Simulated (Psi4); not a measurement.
# AlSi2H5O (SMILES [SiH3][Al]1[O][SiH2]1): B2PLYP/6-31G(d) (density fitting for correlation, spherical functions), part 2 of 2

Psi4 1.11.

### 3 The triplet, same level

Contents of alh5osi2.xyz:

```xyz
9
AlH5OSi2
Si    -0.652900     1.717100    -1.334700
Al    -0.124900    -0.148900     0.162800
O      1.392700    -0.965300     0.434300
Si     0.478600    -1.877700     1.520900
H     -1.763800     1.326700    -2.244900
H     -1.100100     2.886400    -0.529300
H      0.526500     2.112800    -2.150200
H      0.403300    -3.327600     1.187000
H      0.929000    -1.770000     2.936900
```

Contents of run.py:

```python
import psi4

psi4.set_memory('2200 MB')
psi4.set_num_threads(1)
psi4.core.set_output_file('psi4.out', False)

with open('alh5osi2.xyz') as f:
    atoms = ''.join(f.readlines()[2:])
geom = psi4.geometry('0 3\n' + atoms + 'symmetry c1')

options = {'reference': 'uks', 'puream': True, 'e_convergence': 1e-09, 'd_convergence': 1e-08, 'scf_type': 'pk', 'dft_radial_points': 99, 'dft_spherical_points': 590, 'num_frozen_docc': 16, 'maxiter': 100}
psi4.set_options(options)

e_tot, wfn = psi4.energy("b2plyp/6-31G*", return_wfn=True)
print(f'total energy {e_tot:.8f} hartree = {e_tot * 27.211386:.5f} eV')
for k, v in sorted(psi4.core.scalar_variables().items()):
    print(f'{k:45s} {v:18.10f}')
```

Launch:

```
$ python run.py
```

psi4.out:

```text
=> Loading Basis Set <=

    Name: 6-31G*
    Role: ORBITAL
    Keyword: BASIS

         ---------------------------------------------------------
                                   SCF
                              UKS Reference
                        1 Threads,   2098 MiB Core
         ---------------------------------------------------------

  ==> Geometry <==

    Molecular point group: c1
    Full point group: C1

    Geometry (in Angstrom), charge = 0, multiplicity = 3:

       Center              X                  Y                   Z               Mass
    ------------   -----------------  -----------------  -----------------  -----------------
         SI          -0.778098147384     1.935554836025    -1.486107249857    27.976926534650
         AL          -0.250098147384     0.069554836025     0.011392750143    26.981538530000
         O            1.267501852616    -0.746845163975     0.282892750143    15.994914619570
         SI           0.353401852616    -1.659245163975     1.369492750143    27.976926534650
         H           -1.888998147384     1.545154836025    -2.396307249857     1.007825032230
         H           -1.225298147384     3.104854836025    -0.680707249857     1.007825032230
         H            0.401301852616     2.331254836025    -2.301607249857     1.007825032230
         H            0.278101852616    -3.109145163975     1.035592750143     1.007825032230
         H            0.803801852616    -1.551545163975     2.785492750143     1.007825032230

  Running in c1 symmetry.

  Rotational constants: A =      0.57060  B =      0.04358  C =      0.04166 [cm^-1]
  Rotational constants: A =  17106.28096  B =   1306.56226  C =   1248.86075 [MHz]
  Nuclear repulsion =  235.013438799962699

  Charge       = 0
  Multiplicity = 3
  Electrons    = 54
  Nalpha       = 28
  Nbeta        = 26

  ==> Algorithm <==

  SCF Algorithm Type is PK.
  DIIS enabled.
  MOM disabled.
  Fractional occupation disabled.
  Guess Type is SAD.
  Energy threshold   = 1.00e-09
  Density threshold  = 1.00e-08
  Integral threshold = 1.00e-12

  ==> Primary Basis <==

  Basis Set: 6-31G*
    Blend: 6-31G*
    Number of shells: 40
    Number of basis functions: 78
    Number of Cartesian functions: 82
    Spherical Harmonics?: true
    Max angular momentum: 2

  ==> DFT Potential <==

   => LibXC <=

    Version 7.1.2

   => Composite Functional: B2PLYP <=

    B2PLYP Double Hybrid Exchange-Correlation Functional

    Deriv               =              1
    GGA                 =           TRUE
    Meta                =          FALSE

    Exchange Hybrid     =           TRUE
    MP2 Hybrid          =           TRUE

   => Exchange Functionals <=

    0.4700     XC_GGA_X_B88

   => Exact (HF) Exchange <=

    0.5300               HF

   => Correlation Functionals <=

    0.7300     XC_GGA_C_LYP

   => MP2 Correlation <=

    0.2700       MP2

   => LibXC Density Thresholds  <==

    XC_GGA_C_LYP:  1.00E-14
    XC_GGA_X_B88:  1.00E-15

   => Molecular Quadrature <=

    Radial Scheme          =       TREUTLER
    Pruning Scheme         =           NONE
    Nuclear Scheme         =       TREUTLER

    Blocking Scheme        =         OCTREE
    BS radius alpha        =              1
    Pruning alpha          =              1
    Radial Points          =             99
    Spherical Points       =            590
    Total Points           =         499888
    Total Blocks           =           3589
    Max Points             =            256
    Max Functions          =             76
    Weights Tolerance      =       1.00E-15

  ==> Integral Setup <==

  Using in-core PK algorithm.
   Calculation information:
      Number of atoms:                   9
      Number of AO shells:              40
      Number of primitives:            116
      Number of atomic orbitals:        82
      Number of basis functions:        78

      Integral cutoff                 1.00e-12
      Number of threads:                 1

  Performing in-core PK
  Using 9495642 doubles for integral storage.
  We computed 272954 shell quartets total.
  Whereas there are 336610 unique shell quartets.

  ==> DiskJK: Disk-Based J/K Matrices <==

    J tasked:                  Yes
    K tasked:                  Yes
    wK tasked:                  No
    Memory [MiB]:              741
    Schwarz Cutoff:          1E-12

  Cached 100.0% of DFT collocation blocks in 0.812 [GiB].

  Minimum eigenvalue in the overlap matrix is 3.6163433465E-03.
  Reciprocal condition number of the overlap matrix is 8.1422658668E-04.
    Using symmetric orthogonalization.

  ==> Pre-Iterations <==

  SCF Guess: Superposition of Atomic Densities via on-the-fly atomic UHF (no occupation information).

   -------------------------
    Irrep   Nso     Nmo
   -------------------------
     A         78      78
   -------------------------
    Total      78      78
   -------------------------

  ==> Iterations <==

                        Total Energy        Delta E     RMS |[F,P]|

   @UKS iter SAD:  -898.20238649551413   -8.98202e+02   0.00000e+00
   @UKS iter   1:  -898.71246394812238   -5.10077e-01   8.21369e-03 ADIIS/DIIS
   @UKS iter   2:  -898.37694975523152    3.35514e-01   1.41192e-02 ADIIS/DIIS
   @UKS iter   3:  -898.90464380590015   -5.27694e-01   6.96130e-04 ADIIS/DIIS
   @UKS iter   4:  -898.90746288357377   -2.81908e-03   3.12659e-04 ADIIS/DIIS
   @UKS iter   5:  -898.90814867137408   -6.85788e-04   1.18977e-04 ADIIS/DIIS
   @UKS iter   6:  -898.90839331626648   -2.44645e-04   6.19929e-05 DIIS
   @UKS iter   7:  -898.90847922954731   -8.59133e-05   3.14541e-05 DIIS
   @UKS iter   8:  -898.90850347717219   -2.42476e-05   1.18769e-05 DIIS
   @UKS iter   9:  -898.90850632298805   -2.84582e-06   2.95064e-06 DIIS
   @UKS iter  10:  -898.90850650617836   -1.83190e-07   1.08583e-06 DIIS
   @UKS iter  11:  -898.90850653104496   -2.48666e-08   5.20606e-07 DIIS
   @UKS iter  12:  -898.90850654562462   -1.45797e-08   3.77261e-07 DIIS
   @UKS iter  13:  -898.90850655704901   -1.14244e-08   3.56155e-07 DIIS
   @UKS iter  14:  -898.90850656785290   -1.08039e-08   3.54909e-07 DIIS
   @UKS iter  15:  -898.90850656151963    6.33327e-09   3.52893e-07 DIIS
   @UKS iter  16:  -898.90850641319867    1.48321e-07   2.98877e-07 DIIS
   @UKS iter  17:  -898.90850614553528    2.67663e-07   1.86611e-07 DIIS
   @UKS iter  18:  -898.90850611353301    3.20023e-08   1.24151e-07 DIIS
   @UKS iter  19:  -898.90850609710481    1.64282e-08   5.28390e-08 DIIS
   @UKS iter  20:  -898.90850609538188    1.72292e-09   1.98288e-08 DIIS
   @UKS iter  21:  -898.90850609534357    3.83125e-11   5.27423e-09 DIIS
  Energy and wave function converged.

  ==> Post-Iterations <==

   Electrons on quadrature grid:
      Nalpha   =   28.0000004825 ; deviation = 4.825e-07
      Nbeta    =   26.0000003006 ; deviation = 3.006e-07
      Ntotal   =   54.0000007832 ; deviation = 7.832e-07

   @Spin Contamination Metric:   1.372565161E-02
   @S^2 Expected:                2.000000000E+00
   @S^2 Observed:                2.013725652E+00
   @S   Expected:                1.000000000E+00
   @S   Observed:                1.000000000E+00

    Orbital Energies [Eh]
    ---------------------

    Alpha Occupied:

       1A    -67.293145     2A    -67.223671     3A    -57.053735
       4A    -19.757059     5A     -5.694245     6A     -5.629552
       7A     -4.452560     8A     -3.951662     9A     -3.946016
      10A     -3.944633    11A     -3.882474    12A     -3.882219
      13A     -3.881925    14A     -2.907611    15A     -2.906949
      16A     -2.903857    17A     -1.136633    18A     -0.636303
      19A     -0.610880    20A     -0.531967    21A     -0.480878
      22A     -0.479424    23A     -0.406339    24A     -0.404327
      25A     -0.401465    26A     -0.367503    27A     -0.311885
      28A     -0.149404

    Alpha Virtual:

      29A     -0.036869    30A      0.022785    31A      0.076471
      32A      0.088524    33A      0.113095    34A      0.133581
      35A      0.137112    36A      0.155620    37A      0.173556
      38A      0.175523    39A      0.220344    40A      0.237428
      41A      0.261536    42A      0.284070    43A      0.293156
      44A      0.327770    45A      0.340251    46A      0.354327
      47A      0.391409    48A      0.431530    49A      0.515390
      50A      0.536506    51A      0.558795    52A      0.562367
      53A      0.637709    54A      0.641779    55A      0.696226
      56A      0.697458    57A      0.726442    58A      0.768912
      59A      0.770809    60A      0.807218    61A      0.856726
      62A      0.893909    63A      0.924462    64A      1.033923
      65A      1.087365    66A      1.144806    67A      1.212240
      68A      1.225978    69A      1.266999    70A      1.268495
      71A      1.280916    72A      1.301259    73A      1.689629
      74A      2.021258    75A      2.043582    76A      2.056502
      77A      2.544655    78A      2.676141

    Beta Occupied:

       1A    -67.291208     2A    -67.223918     3A    -57.050665
       4A    -19.743175     5A     -5.691736     6A     -5.629874
       7A     -4.448426     8A     -3.945647     9A     -3.943475
      10A     -3.943156    11A     -3.883083    12A     -3.882420
      13A     -3.882158    14A     -2.902596    15A     -2.901926
      16A     -2.896663    17A     -1.098690    18A     -0.608977
      19A     -0.606614    20A     -0.475478    21A     -0.459643
      22A     -0.452502    23A     -0.404488    24A     -0.397514
      25A     -0.378717    26A     -0.329193

    Beta Virtual:

      27A     -0.117255    28A      0.000708    29A      0.014338
      30A      0.036342    31A      0.090564    32A      0.113399
      33A      0.118004    34A      0.137421    35A      0.144680
      36A      0.159770    37A      0.188334    38A      0.195660
      39A      0.248890    40A      0.250205    41A      0.267609
      42A      0.289166    43A      0.296995    44A      0.333457
      45A      0.350584    46A      0.372187    47A      0.396894
      48A      0.442700    49A      0.546826    50A      0.556945
      51A      0.565403    52A      0.596704    53A      0.647897
      54A      0.658616    55A      0.702881    56A      0.704034
      57A      0.751235    58A      0.770600    59A      0.772089
      60A      0.819331    61A      0.867206    62A      0.907972
      63A      0.931025    64A      1.047048    65A      1.104471
      66A      1.162797    67A      1.216645    68A      1.253187
      69A      1.268650    70A      1.272280    71A      1.288543
      72A      1.310749    73A      1.705140    74A      2.031707
      75A      2.070482    76A      2.077420    77A      2.566339
      78A      2.692813

    Final Occupation by Irrep:
              A
    DOCC [    26 ]
    SOCC [     2 ]
    NA   [    28 ]
    NB   [    26 ]

  @UKS Final Energy:  -898.90850609534357

   => Energetics <=

    Nuclear Repulsion Energy =            235.0134387999626995
    One-Electron Energy =               -1713.9014930609612293
    Two-Electron Energy =                 613.8673621338266457
    DFT Exchange-Correlation Energy =     -33.8878139681716064
    Empirical Dispersion Energy =           0.0000000000000000
    VV10 Nonlocal Energy =                  0.0000000000000000
    Total Energy =                       -898.9085060953435686

  UHF NO Occupations:
  HONO-2 :   26  A 1.9960651
  HONO-1 :   27  A 1.0000000
  HONO-0 :   28  A 1.0000000
  LUNO+0 :   29  A 0.0039349
  LUNO+1 :   30  A 0.0019882
  LUNO+2 :   31  A 0.0004732
  LUNO+3 :   32  A 0.0002025

Computation Completed

Properties will be evaluated at   0.000000,   0.000000,   0.000000 [a0]

Properties computed using the SCF density matrix

 Multipole Moments:

 ------------------------------------------------------------------------------------
     Multipole            Electronic (a.u.)      Nuclear  (a.u.)        Total (a.u.)
 ------------------------------------------------------------------------------------

 L = 1.  Multiply by 2.5417464519 to convert [e a0] to [Debye]
 Dipole X            :          0.7502127           -1.3003205           -0.5501077
 Dipole Y            :         -2.7498066            2.1133963           -0.6364103
 Dipole Z            :          2.2239527           -1.4718916            0.7520611
 Magnitude           :                                                    1.1283760

 ------------------------------------------------------------------------------------

	total time  =         23 seconds =       0.38 minutes

   => Loading Basis Set <=

    Name: (6-31G* AUX)
    Role: RIFIT
    Keyword: DF_BASIS_MP2

	 --------------------------------------------------------
	                          DF-MP2
	      2nd-Order Density-Fitted Moller-Plesset Theory
	              UMP2 Wavefunction,   1 Threads

	 --------------------------------------------------------

	 --------------------------------------------------------
	                 NBF =    78, NAUX =   354
	 --------------------------------------------------------
	   CLASS    FOCC     OCC    AOCC    AVIR     VIR    FVIR
	   ALPHA      16      28      12      50      50       0
	    BETA      16      26      10      52      52       0
	 --------------------------------------------------------

	-----------------------------------------------------------
	 ==================> DF-MP2 Energies <====================
	-----------------------------------------------------------
	 Reference Energy          =    -898.9085060953435686 [Eh]
	 Singles Energy            =      -0.0000000000000000 [Eh]
	 Same-Spin Energy          =      -0.1162299601414208 [Eh]
	 Opposite-Spin Energy      =      -0.3634254542978245 [Eh]
	 Correlation Energy        =      -0.4796554144392453 [Eh]
	 Total Energy              =    -899.3881615097827762 [Eh]
	-----------------------------------------------------------
	 ================> DF-SCS-MP2 Energies <==================
	-----------------------------------------------------------
	 SCS Same-Spin Scale       =       0.3333333333333333 [-]
	 SCS Opposite-Spin Scale   =       1.2000000000000000 [-]
	 SCS Same-Spin Energy      =      -0.0387433200471403 [Eh]
	 SCS Opposite-Spin Energy  =      -0.4361105451573893 [Eh]
	 SCS Correlation Energy    =      -0.4748538652045296 [Eh]
	 SCS Total Energy          =    -899.3833599605480913 [Eh]
	-----------------------------------------------------------

    B2PLYP Energy Summary
    ---------------------
    DFT Reference Energy                  =  -898.9085060953435686
    Scaled MP2 Correlation                =    -0.1295069618985962
    @Final double-hybrid DFT total energy =  -899.0380130572422104

	total time  =          0 seconds =       0.00 minutes
```

On the terminal:

```text
total energy -899.03801306 hartree = -24464.07040 eV
B2PLYP DOUBLE-HYBRID CORRECTION ENERGY             -0.1295069619
B2PLYP TOTAL ENERGY                              -899.0380130572
CURRENT ENERGY                                   -899.0380130572
CURRENT REFERENCE ENERGY                         -898.9085060953
DD SOLVATION ENERGY                                 0.0000000000
DFT FUNCTIONAL TOTAL ENERGY                      -898.9085060953
DFT TOTAL ENERGY                                 -899.0380130572
DFT VV10 ENERGY                                     0.0000000000
DFT XC ENERGY                                     -33.8878139682
DOUBLE-HYBRID CORRECTION ENERGY                    -0.1295069619
GRID ELECTRONS ALPHA                               28.0000004825
GRID ELECTRONS BETA                                26.0000003006
GRID ELECTRONS TOTAL                               54.0000007832
NUCLEAR REPULSION ENERGY                          235.0134388000
ONE-ELECTRON ENERGY                             -1713.9014930610
PCM POLARIZATION ENERGY                             0.0000000000
PE ENERGY                                           0.0000000000
SCF ITERATION ENERGY                             -898.9085060953
SCF ITERATIONS                                     21.0000000000
SCF TOTAL ENERGY                                 -898.9085060953
TWO-ELECTRON ENERGY                               613.8673621338
XC GRID RADIAL POINTS                              99.0000000000
XC GRID SPHERICAL POINTS                          590.0000000000
XC GRID TOTAL POINTS                           499888.0000000000
```

Wall time 24 s (1 thread of AMD EPYC 9B45 (Zen 5), shared host); peak memory 1.1 GiB.

### 4 Results

The summary covers parts 1 to 2.

Level: B2PLYP/6-31G* (density fitting for correlation, spherical functions), 16 core orbitals frozen.

| quantity | value |
| --- | --- |
| singlet: total energy | -899.14334 Eh |
| singlet: HOMO energy (SCF part's orbitals) | -6.86 eV |
| singlet: LUMO energy (SCF part's orbitals) | -0.54 eV |
| singlet: HOMO–LUMO gap (SCF part's orbitals) | 6.32 eV |
| triplet: total energy | -899.03801 Eh |
| triplet: HOMO energy (SCF part's orbitals) (highest over α and β) | -4.07 eV |
| triplet: LUMO energy (SCF part's orbitals) (lowest over α and β) | -3.19 eV |
| triplet: ⟨S²⟩ | 2.014 |
| vertical energy of the triplet above the singlet | 2.866 eV |

**Reading.** At this shape the triplet lies 2.87 eV (66 kcal/mol) above the singlet.
